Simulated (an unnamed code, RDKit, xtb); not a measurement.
# C6H14O2: which of the isomers drawn lies lowest?, part 2 of 2

A sample of isomers of C6H14O2 is drawn. Aim: find which of them has the lowest free energy at 298.15 K, then its properties. The sample is small against all isomers, and the most stable one of this formula need not be in it.

xtb, the unnamed code and PySCF; isolated molecules.

**6. The relaxed candidates**

```csv
label,spin,r2SCAN-D4/def2-SVP (kcal/mol),"PBE0-D3(BJ)/def2-SVP, relaxed (kcal/mol)",time
c032c,singlet,0.0,0.0,41 s
c521a,singlet,3.8,3.0,45 s
c065a,singlet,6.2,6.9,1.8 min
c152a,singlet,7.7,7.6,47 s
c933b,singlet,8.8,8.8,44 s
c662a,singlet,8.8,9.0,36 s
c477c,singlet,9.4,10.8,32 s
```

c032c: Some bond lengths: C1–C2 1.525 Å, C2–C3 1.525 Å, C2–C4 1.544 Å, C4–C5 1.523 Å, C4–C6 1.536 Å, C4–O7 1.429 Å, C6–O8 1.394 Å, C1–H9 1.102 Å, C1–H10 1.100 Å, C1–H11 1.101 Å, C2–H12 1.105 Å, C3–H13 1.101 Å, C3–H14 1.101 Å, C3–H15 1.102 Å, C5–H16 1.099 Å, C5–H17 1.102 Å. Some angles: C1–C2–C3 110.8°, C1–C2–C4 113.7°, C3–C2–C4 112.3°, C2–C4–C5 114.1°, C2–C4–C6 111.2°, C2–C4–O7 108.9°, C5–C4–C6 109.9°, C5–C4–O7 109.4°, C6–C4–O7 102.8°, C4–C6–O8 111.0°.

c521a: Some bond lengths: C1–C2 1.522 Å, C2–C3 1.530 Å, C3–C4 1.527 Å, C3–C5 1.542 Å, C5–C6 1.524 Å, C4–O7 1.415 Å, C5–O8 1.405 Å, C1–H9 1.100 Å, C1–H10 1.102 Å, C1–H11 1.101 Å, C2–H12 1.104 Å, C2–H13 1.103 Å, C3–H14 1.108 Å, C4–H15 1.105 Å, C4–H16 1.102 Å, O7–H17 0.964 Å. Some angles: C1–C2–C3 114.7°, C2–C3–C4 111.2°, C2–C3–C5 112.4°, C4–C3–C5 112.5°, C3–C4–O7 113.7°, C3–C5–C6 114.2°, C3–C5–O8 111.1°, C6–C5–O8 111.0°, C1–C2–H12 109.6°, C1–C2–H13 108.9°.

c065a: Some bond lengths: C1–C2 1.511 Å, C3–C4 1.523 Å, C3–C5 1.524 Å, C3–C6 1.533 Å, C2–O7 1.403 Å, C3–O7 1.429 Å, C6–O8 1.394 Å, C1–H9 1.100 Å, C1–H10 1.100 Å, C1–H11 1.100 Å, C2–H12 1.107 Å, C2–H13 1.107 Å, C4–H14 1.100 Å, C4–H15 1.100 Å, C4–H16 1.101 Å, C5–H17 1.100 Å. Some angles: C1–C2–O7 108.1°, C4–C3–C5 111.9°, C4–C3–C6 110.2°, C4–C3–O7 110.9°, C5–C3–C6 110.1°, C5–C3–O7 111.5°, C6–C3–O7 101.8°, C3–C6–O8 111.4°, C2–O7–C3 119.0°, C1–C2–H12 109.9°.

c152a: Some bond lengths: C1–C2 1.515 Å, C2–C3 1.520 Å, C4–C5 1.515 Å, C5–C6 1.524 Å, C2–O7 1.416 Å, C4–O7 1.408 Å, C6–O8 1.397 Å, C1–H9 1.100 Å, C1–H10 1.100 Å, C1–H11 1.101 Å, C2–H12 1.110 Å, C3–H13 1.101 Å, C3–H14 1.100 Å, C3–H15 1.100 Å, C4–H16 1.110 Å, C4–H17 1.107 Å. Some angles: C1–C2–C3 112.6°, C1–C2–O7 106.7°, C3–C2–O7 111.4°, C4–C5–C6 113.2°, C5–C4–O7 109.0°, C5–C6–O8 112.8°, C2–O7–C4 116.3°, C1–C2–H12 108.9°, C3–C2–H12 108.9°, O7–C2–H12 108.2°.

**7. Are they minima? Harmonic frequencies**

The lowest few in one piece go on as finalists. In this search the thermal terms come from GFN2-xTB at its own nearest minimum. The first, c032c:

Input file start.xyz:

```xyz
22
c032c
C     -1.785332    -0.189228     0.884420
C     -0.602793     0.522730     1.533116
C     -0.070382    -0.279643     2.715316
C      0.511984     0.906699     0.536801
C      1.225279    -0.285842    -0.086370
C     -0.024082     1.830623    -0.566630
O      1.465549     1.733531     1.206285
O      1.021187     2.393998    -1.297029
H     -1.489534    -1.159197     0.453407
H     -2.249750     0.407382     0.085883
H     -2.565440    -0.392727     1.633837
H     -0.961033     1.489681     1.929380
H     -0.853534    -0.411132     3.477242
H      0.772331     0.233333     3.202961
H      0.262223    -1.285731     2.412959
H      0.517380    -0.974124    -0.569916
H      1.788545    -0.859829     0.666975
H      1.925591     0.076883    -0.851937
H      2.111048     1.167164     1.639773
H     -0.659638     2.605353    -0.088956
H     -0.659085     1.264997    -1.264752
H      1.659922     2.672775    -0.624454
```

On the command line:

```
$ xtb start.xyz --gfn 2 --ohess tight
```

What it wrote (excerpt; [...] marks lines left out):

```text
* xtb version 6.7.1
[...]
          :  # basis functions                  46          :
[...]
          :  # electrons                        50          :
[...]
          :  Hamiltonian                  GFN2-xTB          :
[...]
          :  net charge                          0          :
          :  unpaired electrons                  0          :
[...]
   *** convergence criteria satisfied after 10 iterations ***
[...]
   *** GEOMETRY OPTIMIZATION CONVERGED AFTER 19 ITERATIONS ***
[...]
   *** convergence criteria satisfied after 3 iterations ***
[...]
         ::                     SUMMARY                     ::
         :::::::::::::::::::::::::::::::::::::::::::::::::::::
         :: total energy             -28.118240408895 Eh    ::
         :: gradient norm              0.000229774495 Eh/a0 ::
         :: HOMO-LUMO gap             11.280645387405 eV    ::
         ::.................................................::
         :: SCC energy               -28.432717376364 Eh    ::
         :: -> isotropic ES            0.052472396062 Eh    ::
         :: -> anisotropic ES          0.003941513769 Eh    ::
         :: -> anisotropic XC          0.006122320667 Eh    ::
         :: -> dispersion             -0.015125440502 Eh    ::
         :: repulsion energy           0.314476967470 Eh    ::
         :: add. restraining           0.000000000000 Eh    ::
         :: total charge               0.000000000000 e     ::
         :::::::::::::::::::::::::::::::::::::::::::::::::::::
[...]
        25        2.0000           -0.3989331             -10.8555 (HOMO)
        26                          0.0156230               0.4251 (LUMO)
[...]
molecular dipole:
                 x           y           z       tot (Debye)
 q only:       -0.059      -0.635       0.626
   full:       -0.009      -0.803       0.944       3.149
molecular quadrupole (traceless):
[...]
          | TOTAL ENERGY              -28.118240408895 Eh   |
          | TOTAL ENTHALPY            -27.913128334841 Eh   |
          | TOTAL FREE ENERGY         -27.958826948994 Eh   |
          | GRADIENT NORM               0.000229832598 Eh/α |
[...]
```

**8. Zero-point energy and free-energy terms**

As xtb prints them, at 298.15 K, with its own treatment of low modes:

```csv
label,SMILES,spin,lowest mode (cm⁻¹),zero-point (kcal/mol),G − E (kcal/mol)
c032c,CC(C)[C@](C)(O)CO,singlet,39,121.6,100.0
c521a,CC[C@@H](CO)[C@H](C)O,singlet,64,122.2,100.4
c065a,CCOC(C)(C)CO,singlet,36,121.1,98.9
c152a,CC(C)OCCCO,singlet,28,121.6,99.4
c933b,CCOC[C@H](O)CC,singlet,41,121.5,99.0
c662a,CC[C@@H](OC)[C@H](C)O,singlet,59,121.2,98.9
c477c,CCOC(C)OCC,singlet,39,120.9,98.3
```

**9. Last filter: a higher level**

Each finalist gets a single point at PBE0-D4/def2-TZVP.

c032c, PBE0-D4/def2-TZVP:

Input file input.yaml:

```yaml
crystal:
  periodic: [false, false, false]
  atoms:
    - symbol: C
      position_ang: [-1.785332, -0.189228, 0.884420]
    - symbol: C
      position_ang: [-0.602793, 0.522730, 1.533116]
    - symbol: C
      position_ang: [-0.070382, -0.279643, 2.715316]
    - symbol: C
      position_ang: [0.511984, 0.906699, 0.536801]
    - symbol: C
      position_ang: [1.225279, -0.285842, -0.086370]
    - symbol: C
      position_ang: [-0.024082, 1.830623, -0.566630]
    - symbol: O
      position_ang: [1.465549, 1.733531, 1.206285]
    - symbol: O
      position_ang: [1.021187, 2.393998, -1.297029]
    - symbol: H
      position_ang: [-1.489534, -1.159197, 0.453407]
    - symbol: H
      position_ang: [-2.249750, 0.407382, 0.085883]
    - symbol: H
      position_ang: [-2.565440, -0.392727, 1.633837]
    - symbol: H
      position_ang: [-0.961033, 1.489681, 1.929380]
    - symbol: H
      position_ang: [-0.853534, -0.411132, 3.477242]
    - symbol: H
      position_ang: [0.772331, 0.233333, 3.202961]
    - symbol: H
      position_ang: [0.262223, -1.285731, 2.412959]
    - symbol: H
      position_ang: [0.517380, -0.974124, -0.569916]
    - symbol: H
      position_ang: [1.788545, -0.859829, 0.666975]
    - symbol: H
      position_ang: [1.925591, 0.076883, -0.851937]
    - symbol: H
      position_ang: [2.111048, 1.167164, 1.639773]
    - symbol: H
      position_ang: [-0.659638, 2.605353, -0.088956]
    - symbol: H
      position_ang: [-0.659085, 1.264997, -1.264752]
    - symbol: H
      position_ang: [1.659922, 2.672775, -0.624454]
basis:
  gaussian: {orbitals: def2-TZVP}
hamiltonian: {xc: pbe0, dispersion: d4}
```

On the command line:

```
$ dft run input.yaml --threads 2 --pin off --max-ram 5220MiB --events-out events.jsonl --progress --plain --runs-dir runs
```

What it wrote (excerpt; [...] marks lines left out):

```text
Warning: RAYON_NUM_THREADS=2 ignored (pool sized by the plan → 2); use --threads N
[... 7 set-up lines as earlier in the session ...]
1998 factors; their error is unknown
mean field evaluation 1: about -10520.8333 eV, gradient 8.6e1 eV
mean field evaluation 2: about -10512.9037 eV, gradient 1.0e2 eV
mean field evaluation 4: about -10536.5716 eV, gradient 4.4e0 eV
mean field evaluation 8: about -10536.6086 eV, gradient 8.0e-2 eV
mean field evaluation 16: about -10536.5779 eV, gradient 1.4e-4 eV
mean field -10536.57791629 eV, -387.2120964745 hartree, gradient 4.1e-5 eV, S^2 0.000000; 0 other end points of the search recorded, 0 dependent functions left out
reference -10536.57795377 eV, -387.2120978519 hartree; 33, 33 occupied and 299, 299 virtual orbitals, 1998 factors
Total energy: -10537.02650974 eV, -387.2285819798 hartree
```

It took 7.5 s on 2 threads of Intel Xeon 6975P-C (Granite Rapids), shared host; peak memory 0.95 GiB.

**10. c521a at PBE0-D4/def2-TZVP**

Input file input.yaml:

```yaml
crystal:
  periodic: [false, false, false]
  atoms:
    - {symbol: C, position_ang: [0.647638, 2.501487, 0.064888]}
    - {symbol: C, position_ang: [-0.050126, 1.560068, -0.906673]}
    - {symbol: C, position_ang: [0.059215, 0.075944, -0.549571]}
    - {symbol: C, position_ang: [-0.796013, -0.262344, 0.669375]}
    - {symbol: C, position_ang: [-0.236432, -0.842486, -1.752657]}
    - {symbol: C, position_ang: [-1.670293, -0.762438, -2.262182]}
    - {symbol: O, position_ang: [-0.696147, -1.613911, 1.076917]}
    - {symbol: O, position_ang: [0.126976, -2.171877, -1.476845]}
    - {symbol: H, position_ang: [0.566181, 3.547256, -0.267652]}
    - {symbol: H, position_ang: [1.719877, 2.262088, 0.147671]}
    - {symbol: H, position_ang: [0.218839, 2.450215, 1.077568]}
    - {symbol: H, position_ang: [-1.114686, 1.841075, -0.993469]}
    - {symbol: H, position_ang: [0.377156, 1.705126, -1.913641]}
    - {symbol: H, position_ang: [1.114149, -0.132895, -0.284055]}
    - {symbol: H, position_ang: [-0.548402, 0.413471, 1.508253]}
    - {symbol: H, position_ang: [-1.860204, -0.094343, 0.439574]}
    - {symbol: H, position_ang: [0.201995, -1.760276, 1.395566]}
    - {symbol: H, position_ang: [0.431554, -0.513249, -2.568959]}
    - {symbol: H, position_ang: [-1.779820, -1.420873, -3.135587]}
    - {symbol: H, position_ang: [-2.387309, -1.106265, -1.499663]}
    - {symbol: H, position_ang: [-1.950723, 0.258992, -2.562063]}
    - {symbol: H, position_ang: [-0.334233, -2.402691, -0.656056]}
basis:
  gaussian:
    orbitals: def2-TZVP
hamiltonian:
  xc: pbe0
  dispersion: d4
```

On the command line:

```
$ dft run input.yaml --threads 2 --pin off --max-ram 5220MiB --events-out events.jsonl --progress --plain --runs-dir runs
```

What it wrote (excerpt; [...] marks lines left out):

```text
Warning: RAYON_NUM_THREADS=2 ignored (pool sized by the plan → 2); use --threads N
[... 7 set-up lines as earlier in the session ...]
1998 factors; their error is unknown
mean field evaluation 1: about -10521.2243 eV, gradient 8.5e1 eV
mean field evaluation 2: about -10514.2788 eV, gradient 1.0e2 eV
mean field evaluation 4: about -10536.4701 eV, gradient 4.1e0 eV
mean field evaluation 8: about -10536.5028 eV, gradient 6.9e-2 eV
mean field evaluation 16: about -10536.4707 eV, gradient 1.3e-4 eV
mean field -10536.47065669 eV, -387.2081547569 hartree, gradient 2.8e-5 eV, S^2 0.000000; 0 other end points of the search recorded, 0 dependent functions left out
reference -10536.47069520 eV, -387.2081561722 hartree; 33, 33 occupied and 299, 299 virtual orbitals, 1998 factors
Total energy: -10536.89671339 eV, -387.2238120521 hartree
```

Run time: 6.9 s. Hardware: 2 threads of Intel Xeon 6975P-C (Granite Rapids), shared host; peak memory 0.93 GiB.

**11. Free energies and the winner**

Energies in kcal/mol from c032c; G adds the thermal terms to the PBE0-D4/def2-TZVP energy. The columns left of the relaxed level are at the tight-binding geometries.

```csv
label,SMILES,spin,GFN2-xTB,HF/STO-3G,r2SCAN-D4/def2-SVP,PBE0-D3(BJ)/def2-SVP,PBE0-D4/def2-TZVP,G,share at equilibrium
c032c,CC(C)[C@](C)(O)CO,singlet,0.0,0.0,0.0,0.0,0.0,0.0,99.7 %
c521a,CC[C@@H](CO)[C@H](C)O,singlet,1.1,0.2,3.8,3.0,3.0,3.4,0.3 %
c065a,CCOC(C)(C)CO,singlet,2.0,-5.1,6.2,6.9,7.0,5.9,< 0.1 %
c152a,CC(C)OCCCO,singlet,2.5,-6.5,7.7,7.6,7.7,7.1,< 0.1 %
c933b,CCOC[C@H](O)CC,singlet,4.0,-5.3,8.8,8.8,8.5,7.5,< 0.1 %
c662a,CC[C@@H](OC)[C@H](C)O,singlet,4.1,-3.1,8.8,9.0,9.3,8.2,< 0.1 %
c477c,CCOC(C)OCC,singlet,1.3,-11.2,9.4,10.8,10.8,9.1,< 0.1 %
```

Lowest found: c032c, `CC(C)[C@](C)(O)CO`, a singlet. Some bond lengths: C1–C2 1.525 Å, C2–C3 1.525 Å, C2–C4 1.544 Å, C4–C5 1.523 Å, C4–C6 1.536 Å, C4–O7 1.429 Å, C6–O8 1.394 Å, C1–H9 1.102 Å, C1–H10 1.100 Å, C1–H11 1.101 Å, C2–H12 1.105 Å, C3–H13 1.101 Å, C3–H14 1.101 Å, C3–H15 1.102 Å, C5–H16 1.099 Å, C5–H17 1.102 Å. Some angles: C1–C2–C3 110.8°, C1–C2–C4 113.7°, C3–C2–C4 112.3°, C2–C4–C5 114.1°, C2–C4–C6 111.2°, C2–C4–O7 108.9°, C5–C4–C6 109.9°, C5–C4–O7 109.4°, C6–C4–O7 102.8°, C4–C6–O8 111.0°.

```xyz
22

C    -1.7853   -0.1892    0.8844
C    -0.6028    0.5227    1.5331
C    -0.0704   -0.2796    2.7153
C     0.5120    0.9067    0.5368
C     1.2253   -0.2858   -0.0864
C    -0.0241    1.8306   -0.5666
O     1.4655    1.7335    1.2063
O     1.0212    2.3940   -1.2970
H    -1.4895   -1.1592    0.4534
H    -2.2498    0.4074    0.0859
H    -2.5654   -0.3927    1.6338
H    -0.9610    1.4897    1.9294
H    -0.8535   -0.4111    3.4772
H     0.7723    0.2333    3.2030
H     0.2622   -1.2857    2.4130
H     0.5174   -0.9741   -0.5699
H     1.7885   -0.8598    0.6670
H     1.9256    0.0769   -0.8519
H     2.1110    1.1672    1.6398
H    -0.6596    2.6054   -0.0890
H    -0.6591    1.2650   -1.2648
H     1.6599    2.6728   -0.6245
```

**12. What came out**

This closing draws on all 2 parts.

| quantity | value |
| --- | --- |
| lowest structure found | CC(C)[C@](C)(O)CO, singlet |
| next finalist | CC[C@@H](CO)[C@H](C)O, singlet, 3.4 kcal/mol higher in G |
| share at equilibrium, among the finalists | 99.7 % |
| funnel | 55 starts, 55 minima at GFN2-xTB, 18 screening runs, 7 relaxed, 7 ranked |

What this shows: The lowest structure found is `CC(C)[C@](C)(O)CO`. The margin, 3.4 kcal/mol, is modest. r2SCAN-D4/def2-SVP and PBE0-D3(BJ)/def2-SVP already put its bonding pattern lowest among the structures in one piece; GFN2-xTB favours the singlet CCOCOC(C)C (c966d, not a finalist); HF/STO-3G favours the singlet CCOCOC(C)C (c966b, not a finalist). 39 minima inside the window were never screened. The search is not exhaustive (a finite list of starts, one conformer a finalist), so a lower isomer can't be ruled out. Only 14 drawn patterns were tried, so whole families of isomers are missing, and the result ranks this sample alone.
